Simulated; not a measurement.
This script for an atomisation energy of BFHO, SMILES [O]BF with the Python package of the program (0.2.0) holds a mistake.

The script reads `bfho.xyz`:
```text
3

O     1.31230    0.36960   -0.47540
B    -0.01610   -0.05970    0.04050
F    -1.27990    0.53520   -0.43340
```

`tae_bfho.py`
```python
"""Atomisation energy of BFHO at the given geometry."""

from collections import Counter

import dft as az

BASIS = "cc-pVTZ"
FUNCTIONAL = "b3lyp"
DISPERSION = "d4"


def single_point(molecule, charge=0, unpaired=0):
    calc = molecule.calculation().basis(gaussian=BASIS).functional(FUNCTIONAL, dispersion=DISPERSION)
    if charge:
        calc = calc.charge(charge)
    if unpaired:
        calc = calc.spin("collinear", total=unpaired)
    report = calc.run(threads=1).report
    if report["published_state_doubts"]:
        print("  doubts:", report["published_state_doubts"])
    return report["free_energy_ev"]


def main() -> None:
    bfho = az.Crystal.molecule_from_extxyz("bfho.xyz")

    # unpaired electrons of the ground-state atoms
    unpaired = {"O": 2, "B": 1, "F": 1, "H": 1}
    counts = Counter(site.symbol for site in bfho.cartesian_sites)
    atom_energy = {s: single_point(az.Crystal.molecule().atom(s, (0, 0, 0)), 0, unpaired[s]) for s in counts}
    whole = single_point(bfho, 0, 1)
    for s, e in atom_energy.items():
        print(f"{s:2s} x{counts[s]}  {e:14.5f} eV")
    print(f"BFHO: {whole:.5f} eV")
    split = sum(counts[s] * e for s, e in atom_energy.items()) - whole
    print(f"atomisation energy (no zero-point term): {split:.3f} eV, {split / sum(counts.values()):.3f} eV an atom")


if __name__ == "__main__":
    main()
```

Running `python tae_bfho.py` prints:
```text
Traceback (most recent call last):
  File "tae_bfho.py", line 40, in <module>
    main()
    ~~~~^^
  File "tae_bfho.py", line 31, in main
    whole = single_point(bfho, 0, 1)
  File "tae_bfho.py", line 18, in single_point
    report = calc.run(threads=1).report
             ~~~~~~~~^^^^^^^^^^^
  ...
dft.GaussianBasisError: a molecule whose nuclei and cores have a total charge of 22 cannot have a net charge of 0 together with 1 unpaired electrons
```
(Library frames cut from the traceback.)

What is wrong, and how is it mended?

The fault: an atom is missing. Mended:

```diff
--- bfho.xyz
+++ bfho.xyz
@@ -1 +1 @@
-3
+4
@@ -5,0 +6 @@
+H     0.03920   -0.90530    0.84790
```

The mended script runs so:

```console
$ python tae_bfho.py
O  x1     -2043.35363 eV
B  x1      -671.13503 eV
F  x1     -2714.68582 eV
H  x1       -13.66437 eV
BFHO: -5458.52552 eV
atomisation energy (no zero-point term): 15.687 eV, 3.922 eV an atom
```

Reading the output:
- Total energies depend on the basis set; only differences at equal settings carry meaning.
- The geometry is a force-field or estimated start, not a minimum of this method, and the basis set is short of its limit. All parts are taken at fixed geometry, without zero-point energy.
- The run takes the species as open-shell (spin multiplicity 2), which needn't be its ground state.
- b3lyp holds the VWN-RPA fit, as in Gaussian; the form of ORCA and Turbomole is b3lyp5.
- Timing: 4.1 s on 1 thread of Arm Neoverse V1 (shared host), peak memory 0.21 GiB.
